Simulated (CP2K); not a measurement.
# SnH3OF (SMILES [OH][SnH2][F]): IPEA1-xTB

Aim: the energy difference between two shapes of SnH3OF at IPEA1-xTB, from 2 runs. 

The calculation is run with CP2K 2026.2.

5 further runs of the same task are left out: 1 that didn't finish, 4 set aside as unsound or not needed.

### 1 The system as given

The species is SnH3OF (6 atoms), meant as a singlet with charge 0. SMILES: `[OH][SnH2][F]`. The shape is that of a PBE0-D4/def2-TZVP optimisation. This is one conformer, not always the lowest.

Bond lengths: O1–Sn2 1.948 Å, Sn2–F3 1.922 Å, O1–H4 0.960 Å, Sn2–H5 1.701 Å, Sn2–H6 1.692 Å. Angles: O1–Sn2–F3 105.3°, O1–Sn2–H5 111.8°, O1–Sn2–H6 106.0°, F3–Sn2–H5 104.3°, F3–Sn2–H6 107.5°, Sn2–O1–H4 114.0°, H5–Sn2–H6 120.8°.

### 2 Energy and gradient at IPEA1-xTB

gas.inp

```
&GLOBAL
   PROJECT gas
   RUN_TYPE ENERGY_FORCE
   PRINT_LEVEL MEDIUM
&END GLOBAL
&FORCE_EVAL
   METHOD QUICKSTEP
   &DFT
      CHARGE 0
      MULTIPLICITY 1
      ! Quickstep
      &QS
         METHOD XTB
         EPS_DEFAULT 1.0E-10
         &XTB
            GFN_TYPE TBLITE
            &TBLITE
               METHOD IPEA1
            &END TBLITE
            CHECK_ATOMIC_CHARGES F
         &END XTB
      &END QS
      &POISSON
         PERIODIC NONE
         POISSON_SOLVER ANALYTIC
      &END POISSON
      ! self-consistent field
      &SCF
         SCF_GUESS ATOMIC
         EPS_SCF 1.0E-07
         MAX_SCF 150
         ADDED_MOS 4
         LEVEL_SHIFT 0.5
         &DIAGONALIZATION
            ALGORITHM STANDARD
         &END DIAGONALIZATION
         &MIXING
            METHOD DIRECT_P_MIXING
            ALPHA 0.4
         &END MIXING
      &END SCF
      ! extra output
      &PRINT
         &MOMENTS
            PERIODIC F
            REFERENCE COM
            MAX_MOMENT 1
         &END MOMENTS
         &MO ON
            ENERGIES T
            OCCUPATION_NUMBERS T
            NDIGITS 6
            &EACH
               QS_SCF 0
            &END EACH
            ADD_LAST NUMERIC
         &END MO
         &HIRSHFELD OFF
         &END HIRSHFELD
      &END PRINT
   &END DFT
   &SUBSYS
      &CELL
         ABC [angstrom] 18.8 18.6 19.2
         PERIODIC NONE
      &END CELL
      &COORD
         O      7.988250     8.966000     8.887400
         Sn     9.704950     9.554900     9.596100
         F     10.811750     7.983900     9.614500
         H      8.034050     8.613300     7.995700
         H     10.498750    10.616100     8.530300
         H      9.420150     9.995700    11.204300
      &END COORD
   &END SUBSYS
   ! extra output
   &PRINT
      &FORCES ON
      &END FORCES
   &END PRINT
&END FORCE_EVAL
```

On the command line:

```sh
OMP_NUM_THREADS=1 cp2k.psmp -i gas.inp -o gas.out
```

Standard output:

```text
CP2K| version string:                                       CP2K version 2026.2
 CP2K| Input file name                                                   gas.inp

 GLOBAL| Basis set file name                                           BASIS_SET
 GLOBAL| Potential file name                                           POTENTIAL
 GLOBAL| Coordinate file name                                      __STD_INPUT__
 GLOBAL| Method name                                                        CP2K
 GLOBAL| Project name                                                        gas
 GLOBAL| Run type                                                   ENERGY_FORCE
 GLOBAL| FFT library                                                       FFTW3
 GLOBAL| Diagonalization library                                       ScaLAPACK
 GLOBAL| Global print level                                               MEDIUM
 GLOBAL| Total number of message passing processes                             1
 GLOBAL| Number of threads for this process                                    1
 GLOBAL| CPU model name                                                  UNKNOWN

 CELL| Volume [angstrom^3]:                                          6713.856000
 CELL| Vector a [angstrom]:      18.800     0.000     0.000   |a| =    18.800000
 CELL| Vector b [angstrom]:       0.000    18.600     0.000   |b| =    18.600000
 CELL| Vector c [angstrom]:       0.000     0.000    19.200   |c| =    19.200000
 CELL| Angle (b,c), alpha [degree]:                                    90.000000
 CELL| Angle (a,c), beta  [degree]:                                    90.000000
 CELL| Angle (a,b), gamma [degree]:                                    90.000000
 CELL| Numerically orthorhombic:                                             YES
 CELL| Periodicity                                                          NONE

 GENERATE|  Preliminary Number of Bonds generated:                             0
 GENERATE|  Achieved consistency in connectivity generation.

                  #####   #####        #     #   #     #       #
                 #     # #     #      #    ##### #     #   # #####  ####
                 #     # #           #       #   ###   #       #   #    #
                 #     #  #####     #        #   #  #  #   #   #   ######
                 #   # #       #   #         #   #   # #   #   #   #
                 #    #  #     #  #          #   #  #  # # #   #    #   #
                  #### #  #####  #           #   ###   ##  #   #     ###

                                   IPEA1-xTB
                                 Version 0.0

 xTB| Parameter file                                             xTB1_parameters
 xTB| Basis expansion STO-NG                                                   6
 xTB| Basis expansion STO-NG for Hydrogen                                      4
 xTB| Repulsive pair potential accuracy                               0.1000E-09
 xTB| Repulsive enhancement factor                                      0.000000
 xTB| Halogen interaction potential                                            T
 xTB| Halogen interaction potential cutoff radius                         20.000
 xTB| Nonbonded interactions                                                   F
 xTB| vdW potential type:                                              DFTD3(BJ)
 xTB| D3 Dispersion: Parameter                                         dftd3.dat
 xTB| Huckel constants ks kp kd                        1.850     2.250     2.000
 xTB| Huckel constants ksp k2sh                                  2.080     2.850
 xTB| Mataga-Nishimoto exponent                                            2.000
 xTB| Repulsion potential exponent                                         1.500
 xTB| Coordination number scaling kcn(s) kcn(p) kc     0.006    -0.003    -0.005
 xTB| Electronegativity scaling                                           -0.007
 xTB| Halogen potential scaling kxr kx2                          1.300     0.440
 xTB| SCC mixer:                                                       AUTO
 xTB| tblite accuracy:                                                 1.000E+00
 xTB| tblite SCC mixer damping:                                            0.400
 xTB| tblite SCC mixer iterations:                                           250
 xTB| tblite SCC mixer memory:                                               250
 xTB| tblite SCC mixer solver:                                         GVD
 xTB| tblite SCC mixer omega0:                                         1.000E-02
 xTB| tblite SCC mixer min weight:                                     1.000E+00
 xTB| tblite SCC mixer max weight:                                     1.000E+05
 xTB| tblite SCC mixer weight factor:                                  1.000E-02

 ATOMIC KIND INFORMATION

  1. Atomic kind: O                                     Number of atoms:       1

     Orbital Basis Set                                                 O _STO-9G

       Number of orbital shell sets:                                           3
       Number of orbital shells:                                               3
       Number of primitive Cartesian functions:                               21
       Number of Cartesian basis functions:                                    5
       Number of spherical basis functions:                                    5
       Norm type:                                                              3

     AE Potential information for                                         Oxygen
       Gaussian exponent of the core charge distribution:               3.753049
       Electronic configuration (s p d ...):                       2   4   0   0

[... 117 lines left out ...]
  Step     Update method      Time    Convergence         Total energy    Change
[... 102 lines left out ...]
  *** SCF run converged in   100 steps ***

  Core Hamiltonian energy:                                    -14.33160603956222
  Repulsive potential energy:                                   0.04255627261541
  Electrostatic energy:                                         0.04357230003792
  Self-consistent dispersion energy:                            0.00000000000000
  Non-self consistent dispersion energy:                       -0.00112787669726
  Correction for halogen bonding:                               0.00000000000000
  Electronic entropic energy:                                  -0.00000000000000
  Fermi energy:                                                -0.30028437158290

  Total energy:                                               -14.24660534360615
  Total energy (extrapolated to T->0):                        -14.24660534360615

 MULLIKEN POPULATION ANALYSIS

  # Atom   Element   Kind        Atomic population                    Net charge
       1     O          1                 6.342918                     -0.342918
       2     Sn         2                 3.737068                      0.262932
       3     F          3                 7.288233                     -0.288233
       4     H          4                 0.773388                      0.226612
       5     H          4                 0.933757                      0.066243
       6     H          4                 0.924637                      0.075363
 # Total charge                          20.000000                      0.000000

 TB_DIPOLE| Dipole type                                             non-periodic
 TB_DIPOLE| Ref. Point [Bohr]      18.24794489      17.58949066      17.98864552
 TB_DIPOLE| Moment [a.u.]          -0.14712495       1.02970851      -0.14050155
 TB_DIPOLE| Moment [Debye]         -0.37395429       2.61725773      -0.35711930
 TB_DIPOLE| Derivative [a.u.]       0.00000000       0.00000000       0.00000000

 MO| EIGENVALUES AND OCCUPATION NUMBERS
 MO|
 MO|  Index      Eigenvalue [a.u.]        Eigenvalue [eV]             Occupation
 MO|      1              -1.028293             -27.981279               2.000000
 MO|      2              -0.942165             -25.637623               2.000000
 MO|      3              -0.830161             -22.589822               2.000000
[... 21 lines of this table left out ...]
 MO|     25               3.464926              94.285443               0.000000
 MO| Sum:                                                              20.000000
 MO| E(Fermi):           -0.300284 a.u.         -8.171153 eV
 MO| Band gap:            0.223116 a.u.          6.071283 eV

 ENERGY| Total FORCE_EVAL ( QS ) energy [hartree]            -14.246605343606149

 FORCES| Atomic forces [hartree/bohr]
 FORCES|   Atom     x               y               z               |f|
 FORCES|      1  2.81629294E-04 -5.15817916E-03 -2.87249683E-03   5.91078381E-03
 FORCES|      2 -5.15388855E-03  6.08856989E-02  1.15982546E-02   6.21944564E-02
 FORCES|      3  1.22344288E-02 -2.09336021E-02 -3.24984542E-04   2.42487641E-02
 FORCES|      4 -1.77553615E-03 -4.92296687E-04  2.20104327E-03   2.87044877E-03
 FORCES|      5 -1.20865653E-02 -2.22073051E-02  2.06646948E-02   3.26539289E-02
 FORCES|      6  6.49993184E-03 -1.20943159E-02 -3.12665113E-02   3.41484453E-02
 FORCES| Sum    -5.20417043E-17  9.19403442E-17 -4.16333634E-17
 FORCES| Total atomic force                                       1.13554845E-16

 MEMORY| Estimated peak process memory [MiB]                                 144

 -------------------------------------------------------------------------------
 ----                             MULTIGRID INFO                            ----
 -------------------------------------------------------------------------------
 total grid count     :          4830              cutoff [a.u.]            1.00

 -------------------------------------------------------------------------------
 -                                                                             -
 -                                T I M I N G                                  -
 -                                                                             -
 -------------------------------------------------------------------------------
 SUBROUTINE                       CALLS  ASD         SELF TIME        TOTAL TIME
                                MAXIMUM       AVERAGE  MAXIMUM  AVERAGE  MAXIMUM
 CP2K                                 1  1.0    0.003    0.003    0.147    0.147
 qs_forces                            1  2.0    0.000    0.000    0.138    0.138
 qs_energies                          1  3.0    0.000    0.000    0.136    0.136
 scf_env_do_scf                       1  4.0    0.000    0.000    0.132    0.132
 scf_env_do_scf_inner_loop          100  5.0    0.007    0.007    0.132    0.132
 qs_scf_new_mos                     100  6.0    0.001    0.001    0.108    0.108
 cp_dbcsr_plus_fm_fm_t              102  8.0    0.001    0.001    0.056    0.056
 calculate_dm_sparse                101  7.0    0.000    0.000    0.056    0.056
 dbcsr_multiply_generic             102  9.0    0.002    0.002    0.042    0.042
 make_m2s                           204 10.0    0.001    0.001    0.022    0.022
 copy_dbcsr_to_fm                   201  7.5    0.001    0.001    0.021    0.021
 qs_diis_b_step                      99  7.0    0.001    0.001    0.019    0.019
 eigensolver                        101  7.0    0.003    0.003    0.018    0.018
 dbcsr_complete_redistribute        405  9.2    0.009    0.009    0.017    0.017
 copy_fm_to_dbcsr                   204  9.0    0.000    0.000    0.012    0.012
 -------------------------------------------------------------------------------

 -------------------------------------------------------------------------------
```

It took 0.38 s on 1 thread of Arm Neoverse V1, shared host.

(Part 1 of 2 ends here.)
